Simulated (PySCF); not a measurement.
# C₂H₅GaS₂: core binding energies at several levels of theory, part 2 of 2

PySCF 2.14.0. Atoms count from 0. The steps go on from the part before.

**8. Core holes by ΔSCF: SCAN, X2C**

Job settings and geometry (Å):

```
{"job": {"kind": "xps", "basis": "pcX-1"}, "charge": 0, "multiplicity": 1}
C     -0.775616    -0.754595    -0.480442
C     -0.875778     0.644211     0.095155
S      0.538329     1.736506    -0.335082
Ga     2.027694     0.125257    -0.173632
S      0.750642    -1.658286     0.000492
H     -0.831758    -0.723972    -1.579898
H     -1.617835    -1.363215    -0.115792
H     -1.774775     1.140918    -0.302572
H     -0.965027     0.606837     1.191746
H      3.573575     0.226140    -0.174992
```

With the program's defaults for keys left out, this is: delta-SCF UKS SCAN, pcX-1 on the ionised atom, pcseg-1 elsewhere, spin-free X2C.

Standard output:

```text
ground state, core basis on atom 0 (C), 126 functions
  cycle   1  E = -2817.25123211  |g| = 3.81e-01
  cycle   2  E = -2817.16874488  |g| = 6.12e-01
  cycle   3  E = -2817.29604545  |g| = 8.29e-02
  cycle   4  E = -2817.29888816  |g| = 2.43e-02
  cycle   5  E = -2817.29906108  |g| = 1.10e-02
  cycle   6  E = -2817.29909564  |g| = 3.48e-03
  cycle   7  E = -2817.29909594  |g| = 1.02e-03
  cycle   8  E = -2817.29909925  |g| = 2.00e-04
  E(ground) = -2817.58822053 Eh
hole in C 1s of atom 0
  cycle   1  E = -2806.00395786  |g| = 1.51e+00
  cycle   2  E = -2804.42073593  |g| = 2.25e+00
  cycle   3  E = -2806.40630607  |g| = 5.28e-01
  cycle   4  E = -2806.46446110  |g| = 4.05e-01
  cycle   5  E = -2806.57614037  |g| = 1.11e-01
  cycle   6  E = -2806.58263582  |g| = 4.07e-02
  cycle   7  E = -2806.58380985  |g| = 1.10e-02
  cycle   8  E = -2806.58388865  |g| = 4.54e-03
  cycle   9  E = -2806.58391174  |g| = 2.17e-03
  cycle  10  E = -2806.58391610  |g| = 1.44e-03
  cycle  11  E = -2806.58391929  |g| = 4.94e-04
  E(ion) = -2806.87412765 Eh   <S^2> = 0.7765   hole on atom = 1.000   binding energy = 291.545 eV
ground state, core basis on atom 2 (S), 138 functions
  cycle   1  E = -2817.44404834  |g| = 2.64e-01
  cycle   2  E = -2817.44301110  |g| = 7.62e-02
  cycle   3  E = -2817.44074043  |g| = 1.17e-01
  cycle   4  E = -2817.44477021  |g| = 8.28e-03
  cycle   5  E = -2817.44477607  |g| = 5.40e-03
  cycle   6  E = -2817.44478634  |g| = 7.19e-04
  cycle   7  E = -2817.44478483  |g| = 2.15e-04
  E(ground) = -2817.71815171 Eh
hole in S 1s of atom 2
  cycle   1  E = -2725.20933206  |g| = 5.08e+00
  cycle   2  E = -2723.90721031  |g| = 2.52e+00
  cycle   3  E = -2715.54538171  |g| = 3.08e+00
  cycle   4  E = -2726.35945967  |g| = 3.64e-01
  cycle   5  E = -2726.29654374  |g| = 4.86e-01
  cycle   6  E = -2726.44006459  |g| = 5.70e-02
  cycle   7  E = -2726.44175125  |g| = 3.41e-02
  cycle   8  E = -2726.44236422  |g| = 1.54e-02
  cycle   9  E = -2726.44251425  |g| = 3.14e-03
  cycle  10  E = -2726.44251803  |g| = 1.19e-03
  cycle  11  E = -2726.44251807  |g| = 3.11e-04
  E(ion) = -2726.70889130 Eh   <S^2> = 0.7515   hole on atom = 1.000   binding energy = 2476.488 eV
hole in S 2p of atom 2
  cycle   1  E = -2810.76598536  |g| = 1.53e+00
  cycle   2  E = -2809.32440283  |g| = 1.78e+00
  cycle   3  E = -2810.59732780  |g| = 9.40e-01
  cycle   4  E = -2811.21374105  |g| = 1.27e-01
  cycle   5  E = -2811.21600490  |g| = 1.16e-01
  cycle   6  E = -2811.22342990  |g| = 3.34e-02
  cycle   7  E = -2811.22395507  |g| = 1.33e-02
  cycle   8  E = -2811.22406980  |g| = 3.77e-03
  cycle   9  E = -2811.22407953  |g| = 1.56e-03
  cycle  10  E = -2811.22407958  |g| = 5.39e-04
  cycle  11  E = -2811.22408126  |g| = 2.49e-04
  E(ion) = -2811.50478042 Eh   <S^2> = 0.7535   hole on atom = 1.001   binding energy = 169.074 eV
  2p3/2 = 168.807 eV   2p1/2 = 170.044 eV
```

Wall time 21 s (1 thread of Arm Neoverse N1, shared host); peak memory 0.43 GiB.

Binding energies by hole, beside the orbital energy of the ground state; the difference holds orbital relaxation and, for a density functional, its self-interaction error:

```tsv
hole	stands for	environment	ΔSCF (eV; 2p as the shell's mean)	−ε (eV)	⟨S²⟩
C1s on C0	C0, C1	sp3 CH2 bonded to S	291.55	275.0	0.776
S1s on S2	S2, S4	sulfur bonded to C, Ga, in a 5-membered ring	2476.49	2414.9	0.751
S2p on S2	S2, S4	sulfur bonded to C, Ga, in a 5-membered ring	169.22	158.0	0.753
```

Each hole run stands for the others of its class of like atoms.

With the spin-orbit splitting: S2 2p3/2 168.81, 2p1/2 170.04 eV. The table gives each 2p level as the mean over the whole 2p shell (two parts 2p3/2, one part 2p1/2), which differs a little from the single hole in the log.

**9. Core-electron binding energies: SCAN, X2C**

Settings changed since step 8:

```diff
@@ -1,2 +1,2 @@
-{"job": {"kind": "xps", "basis": "pcX-1"}, "charge": 0, "multiplicity": 1}
+{"job": {"kind": "xps", "basis": "def2-TZVP"}, "charge": 0, "multiplicity": 1}
 C     -0.775616    -0.754595    -0.480442
```

Method: delta-SCF UKS SCAN, def2-TZVP on the ionised atom, pcseg-1 elsewhere, spin-free X2C.

Standard output:

```text
ground state, core basis on atom 0 (C), 133 functions
  cycle   1  E = -2817.26963576  |g| = 3.88e-01
  cycle   2  E = -2817.18249726  |g| = 6.30e-01
  cycle   3  E = -2817.31601597  |g| = 8.53e-02
  cycle   4  E = -2817.31901974  |g| = 2.53e-02
  cycle   5  E = -2817.31920242  |g| = 1.22e-02
  cycle   6  E = -2817.31924273  |g| = 3.57e-03
  cycle   7  E = -2817.31924327  |g| = 1.11e-03
  cycle   8  E = -2817.31924720  |g| = 1.99e-04
  E(ground) = -2817.60891428 Eh
hole in C 1s of atom 0
  cycle   1  E = -2806.02292444  |g| = 1.48e+00
  cycle   2  E = -2804.42404856  |g| = 2.15e+00
  cycle   3  E = -2806.38378736  |g| = 5.68e-01
  cycle   4  E = -2806.48353161  |g| = 3.85e-01
  cycle   5  E = -2806.58112968  |g| = 1.17e-01
  cycle   6  E = -2806.58877030  |g| = 3.97e-02
  cycle   7  E = -2806.58987028  |g| = 1.10e-02
  cycle   8  E = -2806.58995039  |g| = 4.92e-03
  cycle   9  E = -2806.58997422  |g| = 2.18e-03
  cycle  10  E = -2806.58998052  |g| = 1.54e-03
  cycle  11  E = -2806.58998342  |g| = 5.87e-04
  cycle  12  E = -2806.58998571  |g| = 2.21e-04
  E(ion) = -2806.88021115 Eh   <S^2> = 0.7755   hole on atom = 1.000   binding energy = 291.943 eV
ground state, core basis on atom 2 (S), 135 functions
  cycle   1  E = -2817.33460010  |g| = 4.72e-02
  cycle   2  E = -2817.33365924  |g| = 6.94e-02
  cycle   3  E = -2817.33517019  |g| = 1.17e-02
  cycle   4  E = -2817.33519626  |g| = 3.62e-03
  cycle   5  E = -2817.33520267  |g| = 1.32e-03
  cycle   6  E = -2817.33520339  |g| = 2.41e-04
  E(ground) = -2817.61142094 Eh
hole in S 1s of atom 2
  cycle   1  E = -2725.08061959  |g| = 3.45e+00
  cycle   2  E = -2723.45270962  |g| = 2.27e+00
  cycle   3  E = -2716.49910704  |g| = 2.94e+00
  cycle   4  E = -2726.04011917  |g| = 4.49e-01
  cycle   5  E = -2726.06441601  |g| = 4.25e-01
  cycle   6  E = -2726.17444020  |g| = 8.49e-02
  cycle   7  E = -2726.17927132  |g| = 3.44e-02
  cycle   8  E = -2726.17987599  |g| = 1.67e-02
  cycle   9  E = -2726.18004463  |g| = 3.60e-03
  cycle  10  E = -2726.18005306  |g| = 1.01e-03
  cycle  11  E = -2726.18005318  |g| = 3.16e-04
  E(ion) = -2726.45080554 Eh   <S^2> = 0.7515   hole on atom = 1.000   binding energy = 2480.607 eV
hole in S 2p of atom 2
  cycle   1  E = -2810.64538892  |g| = 1.46e+00
  cycle   2  E = -2808.77206936  |g| = 1.80e+00
  cycle   3  E = -2810.26231370  |g| = 1.08e+00
  cycle   4  E = -2811.06782453  |g| = 1.94e-01
  cycle   5  E = -2811.08330118  |g| = 1.37e-01
  cycle   6  E = -2811.09434044  |g| = 4.35e-02
  cycle   7  E = -2811.09546450  |g| = 1.68e-02
  cycle   8  E = -2811.09565616  |g| = 3.26e-03
  cycle   9  E = -2811.09566337  |g| = 1.74e-03
  cycle  10  E = -2811.09566584  |g| = 1.00e-03
  cycle  11  E = -2811.09566700  |g| = 2.72e-04
  E(ion) = -2811.37921029 Eh   <S^2> = 0.7557   hole on atom = 1.001   binding energy = 169.587 eV
  2p3/2 = 169.051 eV   2p1/2 = 170.263 eV
```

Wall time 24 s (1 thread of Arm Neoverse N1, shared host); peak memory 0.42 GiB.

The holes in one table. −ε is the ground-state orbital energy:

```tsv
hole	stands for	environment	ΔSCF (eV; 2p as the shell's mean)	−ε (eV)	⟨S²⟩
C1s on C0	C0, C1	sp3 CH2 bonded to S	291.94	275.0	0.776
S1s on S2	S2, S4	sulfur bonded to C, Ga, in a 5-membered ring	2480.61	2416.1	0.751
S2p on S2	S2, S4	sulfur bonded to C, Ga, in a 5-membered ring	169.46	158.2	0.756
```

Each hole run stands for the others of its class of like atoms.

With the spin-orbit splitting: S2 2p3/2 169.05, 2p1/2 170.26 eV. The table gives each 2p level as the mean over the whole 2p shell (two parts 2p3/2, one part 2p1/2), which differs a little from the single hole in the log.

**10. Core holes by ΔSCF: SCAN, non-relativistic**

Settings changed since step 9:

```diff
@@ -1,2 +1,2 @@
-{"job": {"kind": "xps", "basis": "def2-TZVP"}, "charge": 0, "multiplicity": 1}
+{"job": {"kind": "xps", "x2c": false}, "charge": 0, "multiplicity": 1}
 C     -0.775616    -0.754595    -0.480442
```

With the program's defaults for keys left out, this is: delta-SCF UKS SCAN, pcX-2 on the ionised atom, pcseg-1 elsewhere, non-relativistic.

Standard output:

```text
ground state, core basis on atom 0 (C), 147 functions
  cycle   1  E = -2800.15252253  |g| = 4.14e-01
  cycle   2  E = -2800.06005856  |g| = 6.52e-01
  cycle   3  E = -2800.20144345  |g| = 9.40e-02
  cycle   4  E = -2800.20506498  |g| = 2.68e-02
  cycle   5  E = -2800.20527338  |g| = 1.32e-02
  cycle   6  E = -2800.20532400  |g| = 3.57e-03
  cycle   7  E = -2800.20532591  |g| = 1.00e-03
  cycle   8  E = -2800.20532877  |g| = 2.38e-04
  E(ground) = -2800.49501249 Eh
hole in C 1s of atom 0
  cycle   1  E = -2788.91062531  |g| = 1.51e+00
  cycle   2  E = -2787.24555857  |g| = 2.31e+00
  cycle   3  E = -2789.32253814  |g| = 5.16e-01
  cycle   4  E = -2789.37095889  |g| = 4.11e-01
  cycle   5  E = -2789.48591561  |g| = 1.12e-01
  cycle   6  E = -2789.49230076  |g| = 4.05e-02
  cycle   7  E = -2789.49342671  |g| = 1.29e-02
  cycle   8  E = -2789.49353475  |g| = 5.21e-03
  cycle   9  E = -2789.49355949  |g| = 2.46e-03
  cycle  10  E = -2789.49356562  |g| = 1.57e-03
  cycle  11  E = -2789.49356984  |g| = 5.94e-04
  cycle  12  E = -2789.49356986  |g| = 2.10e-04
  E(ion) = -2789.78412947 Eh   <S^2> = 0.7782   hole on atom = 1.000   binding energy = 291.458 eV
ground state, core basis on atom 2 (S), 158 functions
  cycle   1  E = -2800.23308650  |g| = 5.11e-02
  cycle   2  E = -2800.23234920  |g| = 6.69e-02
  cycle   3  E = -2800.23344140  |g| = 1.32e-02
  cycle   4  E = -2800.23349448  |g| = 4.15e-03
  cycle   5  E = -2800.23350076  |g| = 1.94e-03
  cycle   6  E = -2800.23349853  |g| = 2.28e-04
  E(ground) = -2800.51007092 Eh
hole in S 1s of atom 2
  cycle   1  E = -2708.29285478  |g| = 5.04e+00
  cycle   2  E = -2706.76222550  |g| = 2.60e+00
  cycle   3  E = -2698.18057766  |g| = 3.08e+00
  cycle   4  E = -2709.46147224  |g| = 3.04e-01
  cycle   5  E = -2709.39796411  |g| = 4.29e-01
  cycle   6  E = -2709.51499919  |g| = 6.25e-02
  cycle   7  E = -2709.51723701  |g| = 2.70e-02
  cycle   8  E = -2709.51759813  |g| = 1.21e-02
  cycle   9  E = -2709.51768845  |g| = 2.46e-03
  cycle  10  E = -2709.51769322  |g| = 6.89e-04
  cycle  11  E = -2709.51769144  |g| = 2.26e-04
  E(ion) = -2709.78590177 Eh   <S^2> = 0.7516   hole on atom = 1.000   binding energy = 2468.730 eV
hole in S 2p of atom 2
  cycle   1  E = -2793.55255638  |g| = 1.52e+00
  cycle   2  E = -2791.73045481  |g| = 1.87e+00
  cycle   3  E = -2793.20331059  |g| = 1.07e+00
  cycle   4  E = -2793.98663310  |g| = 1.90e-01
  cycle   5  E = -2793.99984360  |g| = 1.31e-01
  cycle   6  E = -2794.00870155  |g| = 5.04e-02
  cycle   7  E = -2794.01014659  |g| = 1.91e-02
  cycle   8  E = -2794.01038854  |g| = 3.34e-03
  cycle   9  E = -2794.01039535  |g| = 1.89e-03
  cycle  10  E = -2794.01040061  |g| = 1.05e-03
  cycle  11  E = -2794.01039936  |g| = 3.20e-04
  E(ion) = -2794.29340978 Eh   <S^2> = 0.7559   hole on atom = 1.001   binding energy = 169.164 eV
  2p3/2 = 168.629 eV   2p1/2 = 169.847 eV
```

Wall time 25 s (1 thread of Arm Neoverse N1, shared host); peak memory 0.48 GiB.

Binding energies by hole, beside the orbital energy of the ground state; the difference holds orbital relaxation and, for a density functional, its self-interaction error:

```tsv
hole	stands for	environment	ΔSCF (eV; 2p as the shell's mean)	−ε (eV)	⟨S²⟩
C1s on C0	C0, C1	sp3 CH2 bonded to S	291.46	275.0	0.778
S1s on S2	S2, S4	sulfur bonded to C, Ga, in a 5-membered ring	2468.73	2407.5	0.752
S2p on S2	S2, S4	sulfur bonded to C, Ga, in a 5-membered ring	169.04	158.0	0.756
```

Each hole run stands for the others of its class of like atoms.

With the spin-orbit splitting: S2 2p3/2 168.63, 2p1/2 169.85 eV. The table gives each 2p level as the mean over the whole 2p shell (two parts 2p3/2, one part 2p1/2), which differs a little from the single hole in the log.

**11. Outcome**

This closing draws on all 2 parts.

| quantity | value |
| --- | --- |
| point group | C2 |
| rotational constants (main isotopes) | 2.56, 2.42, 1.29 GHz |
| C1s binding energies, SCAN/pcX-2 | C0 291.55 eV |
| S1s binding energies, SCAN/pcX-2 | S2 2476.46 eV |
| S2p binding energies, SCAN/pcX-2 | S2 169.01 eV |
| C1s binding energies, B3LYP/pcX-2 | C0 291.53 eV |
| S1s binding energies, B3LYP/pcX-2 | S2 2474.31 eV |
| S2p binding energies, B3LYP/pcX-2 | S2 168.75 eV |
| C1s binding energies, PBE0/pcX-2 | C0 291.07 eV |
| S1s binding energies, PBE0/pcX-2 | S2 2473.73 eV |
| S2p binding energies, PBE0/pcX-2 | S2 168.61 eV |
| C1s binding energies, PBE/pcX-2 | C0 290.67 eV |
| S1s binding energies, PBE/pcX-2 | S2 2472.39 eV |
| S2p binding energies, PBE/pcX-2 | S2 168.24 eV |
| C1s binding energies, HF/pcX-2 | C0 291.33 eV |
| S1s binding energies, HF/pcX-2 | S2 2477.24 eV |
| S2p binding energies, HF/pcX-2 | S2 168.39 eV |
| C1s binding energies, SCAN/pcX-1 | C0 291.55 eV |
| S1s binding energies, SCAN/pcX-1 | S2 2476.49 eV |
| S2p binding energies, SCAN/pcX-1 | S2 169.22 eV |
| C1s binding energies, SCAN/def2-TZVP | C0 291.94 eV |
| S1s binding energies, SCAN/def2-TZVP | S2 2480.61 eV |
| S2p binding energies, SCAN/def2-TZVP | S2 169.46 eV |
| C1s binding energies, SCAN/pcX-2, non-relativistic | C0 291.46 eV |
| S1s binding energies, SCAN/pcX-2, non-relativistic | S2 2468.73 eV |
| S2p binding energies, SCAN/pcX-2, non-relativistic | S2 169.04 eV |

In words: The start of the PBE0/def2-SVP relaxation was shaken at random by about 0.01 Å, so part of the energy gained, and of the first lengths quoted, undoes that. Over 6 steps the energy fell by 0.129 eV; of the close pairs, S2–Ga3 changed most, 2.279 to 2.200 Å.
